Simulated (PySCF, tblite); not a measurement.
# C₄H₈BrN: NMR shieldings, spin-spin couplings, relativistic core levels, part 3 of 3

tblite 0.8.0 and PySCF 2.14.0. Atoms count from 0.

## 11. NMR shieldings: PBE/pcJ-1 Br:dyall-v2z, spin-free

The job: settings as JSON, then the geometry in Å.

```
{"job": {"kind": "hnmr", "xc": "PBE", "basis": {"default": "pcJ-1", "Br": "dyall-v2z"}, "rel": "sf", "two": true}, "charge": 0, "multiplicity": 1}
C     -2.455243    -0.679568     0.899347
C     -1.780738     0.459747     0.210428
C     -2.374714     1.594851    -0.175339
Br    -4.203126     1.983463     0.043991
C     -0.302868     0.301752    -0.056889
N      0.425156     0.108302     1.181841
H     -2.588130    -1.521413     0.198327
H     -1.812765    -1.034824     1.718191
H     -3.442137    -0.401621     1.291024
H     -1.832611     2.402325    -0.671836
H      0.045748     1.153740    -0.676075
H     -0.165060    -0.605230    -0.673209
H      0.429321     0.967955     1.727185
H      1.395136    -0.135838     0.999157
```

Level: PBE/pcJ-1 Br:dyall-v2z GIAO NMR shielding, X2C without spin-orbit coupling but with the spin-dependent field terms, Gaussian nuclei, gas phase.

Standard output:

```text
spin-free SCF
coarse grid: 52952 points
cycle   1  E = -2817.6750136398  dE =  3.324e-01  |g| = 6.219e-01  |ddm| = 3.122e+00
cycle   2  E = -2817.5195235836  dE =  1.555e-01  |g| = 9.712e-01  |ddm| = 1.410e+00
cycle   3  E = -2817.7407471312  dE = -2.212e-01  |g| = 2.299e-01  |ddm| = 1.121e+00
cycle   4  E = -2817.7490856011  dE = -8.338e-03  |g| = 1.570e-01  |ddm| = 3.475e-01
cycle   5  E = -2817.7549939322  dE = -5.908e-03  |g| = 3.527e-02  |ddm| = 1.372e-01
cycle   6  E = -2817.7552791860  dE = -2.853e-04  |g| = 1.409e-02  |ddm| = 5.012e-02
cycle   7  E = -2817.7553115418  dE = -3.236e-05  |g| = 2.103e-03  |ddm| = 1.168e-02
cycle   8  E = -2817.7553122151  dE = -6.734e-07  |g| = 1.227e-03  |ddm| = 3.226e-03
final grid: 111880 points
cycle   9  E = -2817.7554138085  dE =  9.143e-07  |g| = 2.608e-03  |ddm| = 5.067e-03
cycle  10  E = -2817.7554090132  dE =  4.795e-06  |g| = 4.978e-03  |ddm| = 8.218e-03
cycle  11  E = -2817.7554153012  dE = -6.288e-06  |g| = 3.268e-04  |ddm| = 5.755e-03
cycle  12  E = -2817.7554153070  dE = -5.793e-09  |g| = 2.578e-04  |ddm| = 3.815e-04
cycle  13  E = -2817.7554153148  dE = -7.848e-09  |g| = 4.694e-05  |ddm| = 1.825e-04
converged SCF energy = -2817.7554153148
two-component SCF
cycle   1  E = -2817.7554153150  dE = -2.818e+03  |FDS-SDF| = 4.694e-05
cycle   2  E = -2817.7554153131  dE =  1.979e-09  |FDS-SDF| = 1.004e-04
cycle   3  E = -2817.7554153155  dE = -2.402e-09  |FDS-SDF| = 1.757e-05
converged, E = -2817.7554153155

Field gradients (au) and densities at the nuclei (bohr^-3)
atom        Vxx        Vyy        Vzz        centre      nuclear mean
  0 C     -0.0081    -0.0749     0.0830        126.011        126.009
  1 C     -0.0651    -0.1743     0.2394        126.189        126.187
  2 C     -0.0288    -0.2847     0.3135        126.238        126.236
  3 Br    -3.4390    -4.2614     7.7004      40848.513      40788.580
  4 C     -0.0395    -0.1274     0.1669        126.020        126.018
  5 N      0.4726     0.6466    -1.1192        204.744        204.739
  6 H     -0.1352    -0.1464     0.2817          0.474          0.474
  7 H     -0.1370    -0.1422     0.2792          0.474          0.474
  8 H     -0.1358    -0.1484     0.2842          0.478          0.478
  9 H     -0.1304    -0.1664     0.2967          0.477          0.477
 10 H     -0.1262    -0.1375     0.2637          0.487          0.487
 11 H     -0.1294    -0.1409     0.2703          0.484          0.484
 12 H     -0.1563    -0.2214     0.3777          0.485          0.485
 13 H     -0.1586    -0.2248     0.3835          0.485          0.485
without picture change
  3 Br                           7.9618                     66307.236

Core orbital energies (eV)
atom   shell        mean    spread
  3 Br 1s       -13300.906   0.000
  3 Br 2s        -1730.002   0.000
  3 Br 3s         -236.649   0.000
  3 Br 4s          -20.030   0.000
  3 Br 2p1/2     -1525.898   0.000
  3 Br 2p3/2     -1525.781   0.007
  3 Br 3p1/2      -172.416   0.000
  3 Br 3p3/2      -172.039   0.019
  3 Br 3d3/2       -65.646   0.099
  3 Br 3d5/2       -65.401   0.275

Shielding tensors (ppm)
atom      isotropic    diamagn.    paramagn.     s11        s22        s33       span
  0 C       164.40      243.18      -78.77     147.45     165.47     180.29      32.84
  1 C        26.29      252.96     -226.67     -84.21      22.48     140.61     224.82
  2 C        55.27      248.78     -193.50     -23.76      87.76     101.82     125.59
  3 Br     2354.73     2983.88     -629.15    1769.61    2274.82    3019.78    1250.17
  4 C       125.01      243.70     -118.69     106.53     126.63     141.87      35.34
  5 N       222.29      313.88      -91.59     182.19     239.39     245.28      63.09
  6 H        29.90       27.38        2.53      26.32      26.87      36.52      10.19
  7 H        28.44       27.42        1.02      23.01      28.72      33.59      10.58
  8 H        29.05       28.75        0.30      23.41      31.03      32.70       9.29
  9 H        25.22       29.56       -4.34      19.85      25.98      29.85      10.00
 10 H        27.67       32.03       -4.36      22.68      28.13      32.18       9.50
 11 H        28.06       30.76       -2.70      24.70      27.40      32.07       7.37
 12 H        31.47       31.36        0.11      24.94      30.14      39.33      14.39
 13 H        30.69       31.29       -0.61      23.81      27.28      40.96      17.15
```

Wall time 2.9 min (1 thread of Intel Xeon at 2.50GHz, shared host); peak memory 1.5 GiB.

## 12. Spin-spin couplings: PBE/pcJ-1 Br:dyall-v2z, spin-free

The job, as its differences from that of step 11:

```diff
@@ -1,2 +1,2 @@
-{"job": {"kind": "hnmr", "xc": "PBE", "basis": {"default": "pcJ-1", "Br": "dyall-v2z"}, "rel": "sf", "two": true}, "charge": 0, "multiplicity": 1}
+{"job": {"kind": "hj", "xc": "PBE", "basis": {"default": "pcJ-1", "Br": "dyall-v2z"}, "rel": "sf", "atoms": [3]}, "charge": 0, "multiplicity": 1}
 C     -2.455243    -0.679568     0.899347
```

Method: PBE/pcJ-1 Br:dyall-v2z indirect spin-spin coupling, X2C without spin-orbit coupling, Gaussian nuclei, gas phase.

Standard output:

```text
spin-free SCF
coarse grid: 52952 points
cycle   1  E = -2817.6750136398  dE =  3.324e-01  |g| = 6.219e-01  |ddm| = 3.122e+00
cycle   2  E = -2817.5195235836  dE =  1.555e-01  |g| = 9.712e-01  |ddm| = 1.410e+00
cycle   3  E = -2817.7407471312  dE = -2.212e-01  |g| = 2.299e-01  |ddm| = 1.121e+00
cycle   4  E = -2817.7490856011  dE = -8.338e-03  |g| = 1.570e-01  |ddm| = 3.475e-01
cycle   5  E = -2817.7549939322  dE = -5.908e-03  |g| = 3.527e-02  |ddm| = 1.372e-01
cycle   6  E = -2817.7552791860  dE = -2.853e-04  |g| = 1.409e-02  |ddm| = 5.012e-02
cycle   7  E = -2817.7553115418  dE = -3.236e-05  |g| = 2.103e-03  |ddm| = 1.168e-02
cycle   8  E = -2817.7553122151  dE = -6.734e-07  |g| = 1.227e-03  |ddm| = 3.226e-03
final grid: 111880 points
cycle   9  E = -2817.7554138085  dE =  9.143e-07  |g| = 2.608e-03  |ddm| = 5.067e-03
cycle  10  E = -2817.7554090132  dE =  4.795e-06  |g| = 4.978e-03  |ddm| = 8.218e-03
cycle  11  E = -2817.7554153012  dE = -6.288e-06  |g| = 3.268e-04  |ddm| = 5.755e-03
cycle  12  E = -2817.7554153070  dE = -5.793e-09  |g| = 2.578e-04  |ddm| = 3.815e-04
cycle  13  E = -2817.7554153148  dE = -7.848e-09  |g| = 4.694e-05  |ddm| = 1.825e-04
converged SCF energy = -2817.7554153148
two-component SCF
cycle   1  E = -2817.7554153150  dE = -2.818e+03  |FDS-SDF| = 4.694e-05
cycle   2  E = -2817.7554153131  dE =  1.979e-09  |FDS-SDF| = 1.004e-04
cycle   3  E = -2817.7554153155  dE = -2.402e-09  |FDS-SDF| = 1.757e-05
converged, E = -2817.7554153155

Indirect spin-spin couplings
  i        j     bonds      J/Hz   K/1e19 T2/J   anisotropy/Hz
  3  79Br   0  13C    3        3.37        4.44       -18.1
  3  79Br   1  13C    2      -16.48      -21.69       -71.8
  3  79Br   2  13C    1     -191.45     -252.07       153.7
  3  79Br   4  13C    3       -2.49       -3.28        33.0
  3  79Br   5  15N    4       -0.20        0.67        -5.8
  3  79Br   6   1H    4       -0.86       -0.29        10.9
  3  79Br   7   1H    4        1.05        0.35         7.2
  3  79Br   8   1H    4       -0.28       -0.09        -5.3
  3  79Br   9   1H    2       39.67       13.13        37.0
  3  79Br  10   1H    4       -1.09       -0.36         3.2
  3  79Br  11   1H    4        2.15        0.71        12.4
  3  79Br  12   1H    5        0.51        0.17        -1.7
  3  79Br  13   1H    5        2.07        0.69         3.8
```

Wall time 2.1 min (1 thread of Intel Xeon at 2.50GHz, shared host); peak memory 1.2 GiB.

## 13. Shieldings side by side

| run | Br3 | C2 | N5 | C1 | C0 | C4 | H9 | time |
| --- | --- | --- | --- | --- | --- | --- | --- | --- |
| step 5, PBE/pcJ-1 Br:dyall-v2z, spin–orbit | 2403.5 | 69.6 | 222.8 | 27.1 | 163.3 | 124.9 | 25.1 | 3.8 min |
| step 8, PBE/pcJ-1 Br:dyall-v2z, non-relativistic | 2101.6 | 56.2 | 220.3 | 24.7 | 163.1 | 123.9 | 25.3 | 93 s |
| step 10, PBE/pcJ-1 Br:dyall-v2z, spin-free | 2090.9 | 54.1 | 220.2 | 25.2 | 163.3 | 123.9 | 25.2 | 1.9 min |
| step 11, PBE/pcJ-1 Br:dyall-v2z, spin-free with spin-dependent field terms | 2354.7 | 55.3 | 222.3 | 26.3 | 164.4 | 125.0 | 25.2 | 2.9 min |

## 14. What came out

What follows sums up all 3 parts.

| quantity | value |
| --- | --- |
| strongest single infrared mode (GFN2-xTB) | 977 cm⁻¹, 92 km/mol |
| zero-point energy (GFN2-xTB) | 71.1 kcal/mol |
| point group | C1 |
| rotational constants (main isotopes) | 6.68, 0.91, 0.84 GHz |
| energy from spin-orbit coupling (step 5, PBE/pcJ-1 Br:dyall-v2z, spin–orbit) | -0.0782 Eh |
| shieldings (step 5, PBE/pcJ-1 Br:dyall-v2z, spin–orbit) | C0 163.3, C1 27.1, C2 69.6, Br3 2403.5, C4 124.9, N5 222.8 ppm |
| energy from spin-orbit coupling (step 6, PBE/pcJ-1 Br:dyall-v2z, spin–orbit) | -0.0782 Eh |
| largest reduced coupling (step 6, PBE/pcJ-1 Br:dyall-v2z, spin–orbit) | Br3–C2: J = -175.7 Hz, K = -231·10¹⁹ T²/J |
| Br3 3d5/2 binding energy (step 7, PBE/pcJ-1 Br:dyall-v2z, spin–orbit) | 75.6 eV, 3d3/2 76.7 eV |
| energy from spin-orbit coupling (step 7, PBE/pcJ-1 Br:dyall-v2z, spin–orbit) | -0.0782 Eh |
| shieldings (step 8, PBE/pcJ-1 Br:dyall-v2z, non-relativistic) | C0 163.1, C1 24.7, C2 56.2, Br3 2101.6, C4 123.9, N5 220.3 ppm |
| largest reduced coupling (step 9, PBE/pcJ-1 Br:dyall-v2z, non-relativistic) | Br3–C2: J = -166.0 Hz, K = -219·10¹⁹ T²/J |
| shieldings (step 10, PBE/pcJ-1 Br:dyall-v2z, spin-free) | C0 163.3, C1 25.2, C2 54.1, Br3 2090.9, C4 123.9, N5 220.2 ppm |
| shieldings (step 11, PBE/pcJ-1 Br:dyall-v2z, spin-free with spin-dependent field terms) | C0 164.4, C1 26.3, C2 55.3, Br3 2354.7, C4 125.0, N5 222.3 ppm |
| largest reduced coupling (step 12, PBE/pcJ-1 Br:dyall-v2z, spin-free) | Br3–C2: J = -191.5 Hz, K = -252·10¹⁹ T²/J |

No mode is imaginary among the 36: a minimum at this level. The strongest single mode, at 977 cm⁻¹, is spread over many atoms; the largest shares are those of H13, C0. GFN2-xTB is a fitted tight-binding method: band positions and strengths are rough. Its intensities can rank the bands wrongly. Over 7 steps the energy fell by 0.114 eV; of the close pairs, C2–Br3 changed most, 1.848 to 1.882 Å (PBE0/def2-SVP). In step 5, Br3 has the widest tensor, 1097 ppm. Br3 moves most between the runs, by 313 ppm; the labels say what changes from run to run.
